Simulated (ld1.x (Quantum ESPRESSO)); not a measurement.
# Pseudopotential generation for technetium: PAW, PBE

Task: generate the file, and judge it by its errors in other configurations, its logarithmic derivatives, its ghosts and its cutoff.

The numbers are computed with ld1.x (Quantum ESPRESSO) 7.5 (PBE, scalar-relativistic, spin-unpolarised reference atom).

### Step 1. The design

Typed settings, in words:

* element: technetium (Tc, Z = 43)
* type: PAW
* frozen core: [Ar] 3d10
* valence charge: 15
* reference configuration: 4s2 4p6 4d5 5s2 5p0
* partial waves: 4s (bound): rcut 1.65, rcutus 2.05 bohr; 5s (bound): rcut 1.65, rcutus 2.05 bohr; 4p (bound): rcut 1.90, rcutus 2.45 bohr; 5p (bound, empty): rcut 1.90, rcutus 2.45 bohr; 4d (bound): rcut 1.40, rcutus 1.50 bohr; 4d channel at 4.05 Ry: rcut 1.40, rcutus 1.50 bohr
* local potential: all-electron potential smoothed inside 1.20 bohr (lloc = -2)
* core correction: not asked for
* augmentation charge: PSQ, inside the norm-conserving radii

The outer shells as boxes (Hund's rule for the drawing; the calculation is spin-unpolarised):

```
[Ar] core
3d [↑↓][↑↓][↑↓][↑↓][↑↓]
4s [↑↓]
4p [↑↓][↑↓][↑↓]
4d [↑ ][↑ ][↑ ][↑ ][↑ ]
5s [↑↓]
5p [  ][  ][  ]
```

### Step 2. Generating the potential

The input, Tc.in:

```
 &input
   title='Tc', zed=43., rel=1, dft='PBE', iswitch=3,
   config='[Kr] 4d5 5s2 5p0',
   nld=3, rlderiv=2.65, eminld=-7.0, emaxld=5.0, deld=0.02
 /
 &inputp
   pseudotype=3, lpaw=.true., tm=.true., lloc=-2, rcloc=1.20,
   nlcc=.false.,
   which_augfun='PSQ', rmatch_augfun_nc=.true.,
   file_pseudopw='Tc.UPF', file_wfcaegen='ae.wfc', file_wfcncgen='nc.wfc', file_beta='beta', file_chi='chi', file_wfcusgen='us.wfc'
 /
6
4S  1  0   2.00   0.00  1.65  2.05  0.0
5S  2  0   2.00   0.00  1.65  2.05  0.0
4P  2  1   6.00   0.00  1.90  2.45  0.0
5P  3  1   0.00   0.00  1.90  2.45  0.0
4D  3  2   5.00   0.00  1.40  1.50  0.0
4D  3  2   0.00   4.05  1.40  1.50  0.0
 &test
   configts(1)='4s2 4p6 4d5 5s2 5p0'
 /
```

On the command line:

```bash
$ ld1.x < Tc.in > Tc.out
```

The output, Tc.out (without the banner and most projector matrices):

```text
     Program LD1 v.7.5
     --------------------------- All-electron run ----------------------------

     Tc
     scalar relativistic calculation

     atomic number is 43.00
     dft =PBE   lsd =0 sic =0 latt =0  beta=0.20 tr2=1.0E-14
     Exchange-correlation= PBE
                           (   1   4   3   4   0   0   0)
     mesh =1231 r(mesh) = 100.86670 a.u. xmin = -7.00 dx = 0.01250
     1 Ry =  13.60569312 eV, c = 137.03599908

     n l     nl                  e(Ry)          e(Ha)          e(eV)
     1 0     1S 1( 2.00)     -1533.8247      -766.9124    -20868.7484
     2 0     2S 1( 2.00)      -218.8342      -109.4171     -2977.3903
     2 1     2P 1( 6.00)      -195.8504       -97.9252     -2664.6804
     3 0     3S 1( 2.00)       -38.1192       -19.0596      -518.6378
     3 1     3P 1( 6.00)       -30.5742       -15.2871      -415.9830
     4 0     4S 1( 2.00)        -5.3933        -2.6966       -73.3789
     4 1     4P 1( 6.00)        -3.3326        -1.6663       -45.3425
     3 2     3D 1(10.00)       -18.3662        -9.1831      -249.8853
     4 2     4D 1( 5.00)        -0.4896        -0.2448        -6.6620
     5 0     5S 1( 2.00)        -0.3706        -0.1853        -5.0429
     5 1     5P 1( 0.00)        -0.1029        -0.0514        -1.3994

     final scf error:  3.4E-15 reached in  30 iterations

     Etot =   -8571.189731 Ry,   -4285.594865 Ha, -116616.977176 eV

     Ekin =    8850.475970 Ry,    4425.237985 Ha,  120416.860039 eV
     Encl =  -20656.530526 Ry,  -10328.265263 Ha, -281046.415320 eV
     Eh   =    3491.280887 Ry,    1745.640443 Ha,   47501.296354 eV
     Exc  =    -256.416062 Ry,    -128.208031 Ha,   -3488.718250 eV

     normalization and overlap integrals

     s(1S/1S) =  1.000000  <r> =   0.0343  <r2> =    0.0016  r(max) =   0.0224
     s(2S/2S) =  1.000000  <r> =   0.1496  <r2> =    0.0264  r(max) =   0.1257
     s(2P/2P) =  1.000000  <r> =   0.1304  <r2> =    0.0208  r(max) =   0.1004
     s(3S/3S) =  1.000000  <r> =   0.4154  <r2> =    0.1976  r(max) =   0.3730
     s(3P/3P) =  1.000000  <r> =   0.4163  <r2> =    0.2016  r(max) =   0.3638
     s(4S/4S) =  1.000000  <r> =   1.0575  <r2> =    1.2673  r(max) =   0.9525
     s(4P/4P) =  1.000000  <r> =   1.1723  <r2> =    1.5755  r(max) =   1.0266
     s(3D/3D) =  1.000000  <r> =   0.3990  <r2> =    0.1910  r(max) =   0.3131
     s(4D/4D) =  1.000000  <r> =   1.7230  <r2> =    3.6611  r(max) =   1.2697
     s(5S/5S) =  1.000000  <r> =   3.3005  <r2> =   12.5253  r(max) =   2.7218
     s(5P/5P) =  1.000000  <r> =   4.7768  <r2> =   26.9781  r(max) =   3.6741

     ------------------------ End of All-electron run ------------------------

     --------------------- Generating PAW atomic setup --------------------

      Generating local potential from pseudized AE potential:
      Matching radius rcloc =   1.2000
      Enforcing V''(0)=0 (lloc=-2)

      Local pseudo, rcloc= 1.208 Estimated cut-off energy=    21.31 Ry

      Computing core charge for PAW:

       r > 0.69 : true rho core
       r < 0.69 : rho core = a sin(br)/r    a=  31.10  b=   3.93

      Integrated core pseudo-charge :   6.94
      Wfc-us  4S rcutus= 2.042  Estimated cut-off energy=    13.79 Ry
      Wfc-us  5S rcutus= 2.042  Estimated cut-off energy=    28.19 Ry
      Wfc-us  4P rcutus= 2.432  Estimated cut-off energy=    15.08 Ry
      Wfc-us  5P rcutus= 2.432  Estimated cut-off energy=    11.55 Ry
      Wfc-us  4D rcutus= 1.513  Estimated cut-off energy=    49.37 Ry
      Wfc-us  4D rcutus= 1.513  Estimated cut-off energy=    75.34 Ry

     Required augmentation: PSQ   radius:    2.450000

     Q pseudized with Bessel functions
     Expected ecutrho=     223.8936 due to l1=  2   l2=  2

     Estimated PAW energy = -395.479463 Ryd

     The PAW screened D coefficients
     3.69973     5.38023     0.00000     0.00000     0.00000     0.00000
     5.38023     4.02784     0.00000     0.00000     0.00000     0.00000
     0.00000     0.00000    -1.99414    -0.33361     0.00000     0.00000
     0.00000     0.00000    -0.33361     0.06372     0.00000     0.00000
     0.00000     0.00000     0.00000     0.00000     0.07594     0.06437
     0.00000     0.00000     0.00000     0.00000     0.06437    -0.00148

     The PAW descreened D coefficients (US)
     3.70673     0.27746     0.00000     0.00000     0.00000     0.00000
     0.27746    -1.77678     0.00000     0.00000     0.00000     0.00000
     0.00000     0.00000     5.62236     1.54908     0.00000     0.00000
     0.00000     0.00000     1.54908     0.43857     0.00000     0.00000
     0.00000     0.00000     0.00000     0.00000     0.57613     0.35029
     0.00000     0.00000     0.00000     0.00000     0.35029     0.08695

     ------------------- End of pseudopotential generation -------------------

     [... the all-electron block is printed once more ...]


     Computing logarithmic derivative in   2.63813
     Computing logarithmic derivative in   2.63813
     Computing the partial wave expansion
     R is outside the sphere for l=    0 j= 0.00
     R is outside the sphere for l=    0 j= 0.00
     R is outside the sphere for l=    1 j= 0.00
     R is outside the sphere for l=    1 j= 0.00
     R is outside the sphere for l=    2 j= 0.00
     R is outside the sphere for l=    2 j= 0.00

     ---------------------- Testing the pseudopotential ----------------------

     Tc
     scalar relativistic calculation

     atomic number is 43.00   valence charge is 15.00
     dft = SLA  PW   PBX  PBC   lsd =0 sic =0 latt =0  beta=0.20 tr2=1.0E-14
     mesh =1231 r(mesh) = 100.86670 xmin = -7.00 dx = 0.01250

     n l     nl             e AE (Ry)        e PS (Ry)    De AE-PS (Ry)
     1 0     4S   1( 2.00)       -5.39325       -5.39322       -0.00004
     2 1     4P   1( 6.00)       -3.33261       -3.33258       -0.00003
     3 2     4D   1( 5.00)       -0.48964       -0.48963       -0.00002
     2 0     5S   1( 2.00)       -0.37064       -0.37064       -0.00000
     3 1     5P   1( 0.00)       -0.10285       -0.10285       -0.00000

     eps = 1.2E-17  iter =  6

     Etot =   -8571.189731 Ry,   -4285.594865 Ha, -116616.977176 eV
     Etotps =  -395.479470 Ry,    -197.739735 Ha,   -5380.772312 eV

     Ekin =     224.471995 Ry,     112.235998 Ha,    3054.097082 eV
     Encl =    -496.313346 Ry,    -248.156673 Ha,   -6752.687077 eV
     Ehrt =     132.778042 Ry,      66.389021 Ha,    1806.537293 eV
     Ecxc =    -256.416162 Ry,    -128.208081 Ha,   -3488.719610 eV

     ---------------------- End of pseudopotential test ----------------------
```

It took 2.3 s on 1 thread of Neoverse-V1, shared host. (Generation and the later configuration tests together.)

Partial waves on a coarse radial grid (AE all-electron, PS pseudo):

```
r (bohr)    4s AE   4s PS
   0.123   0.3454  0.2284
   0.245  -0.4650  0.4423
   0.368  -0.5377  0.6335
   0.490  -0.0296  0.7893
   0.613   0.5301  0.9054
   0.735   0.9124  0.9762
   0.858   1.0989  1.0027
   0.980   1.1304  0.9874
   1.103   1.0638  0.9359
   1.225   0.9469  0.8571
   1.348   0.8105  0.7588
   1.470   0.6763  0.6522
   1.593   0.5524  0.5442
   1.715   0.4455  0.4439
   1.838   0.3547  0.3547
   1.960   0.2805  0.2805
   2.083   0.2198  0.2198
   2.205   0.1717  0.1717
   2.328   0.1333  0.1333
   2.450   0.1033  0.1033
   2.573   0.0797  0.0797
   2.695   0.0614  0.0614
   2.818   0.0471  0.0471
   2.940   0.0362  0.0362
   3.063   0.0277  0.0277
   3.185   0.0212  0.0212
```

(Continued in part 2 of 2.)
